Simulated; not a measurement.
**KNa: vertical ionisation energy**

Program: an electronic-structure code, Gaussian basis. Level of theory: unrestricted cation, the program's frozen cores in correlated methods. These are calculated values, not measurements.

Plan: UKS wB97X-V/def2-TZVPP; UKS wB97M-V/def2-TZVPP; UKS B2PLYP/def2-TZVPP; UHF-CCSD(T)/def2-TZVPP; UHF-CCSD(T)/def2-QZVPP; extrapolation to the limit; then −ε(HOMO) from the neutral's earlier runs with LDA (SPW92), B97M-V, LC-ωPBE, ωB97X-V, ωB97M-V.

## Step 1: The relaxed structure

An earlier PBE0-D4/def2-TZVP relaxation fixed the geometry.

SMILES `[Na][K]`, 2 atoms, charge 0, spin multiplicity 1.

Atoms are counted from 1 here; the program's logs count them from 0.

Bond lengths: Na1–K2 3.550 Å.

## Step 2: Cation, UKS wB97X-V/def2-TZVPP

Contents of in.yaml:

```yaml
crystal:
  periodic: [false, false, false]
  atoms:
    - {symbol: Na, position_ang: [0.000000, -0.000000, -0.251314]}
    - {symbol: K, position_ang: [-0.000000, 0.000000, 3.298904]}
basis:
  gaussian: {orbitals: def2-TZVPP}
total_charge: 1
magnetization: {spin_polarized: true, initial_magnetization: 1}
hamiltonian: {xc: {name: wB97X-V}}
```

On the command line:

```bash
$ dft run in.yaml --threads 2 --pin off --events-out ev --progress --plain --max-ram 32768MiB --backend cpu
```

**Question.** How long does this run take on 2 threads of AMD EPYC 7R13, shared host, and how much memory does it need?

About 4.9 s, with a peak of 0.33 GiB.
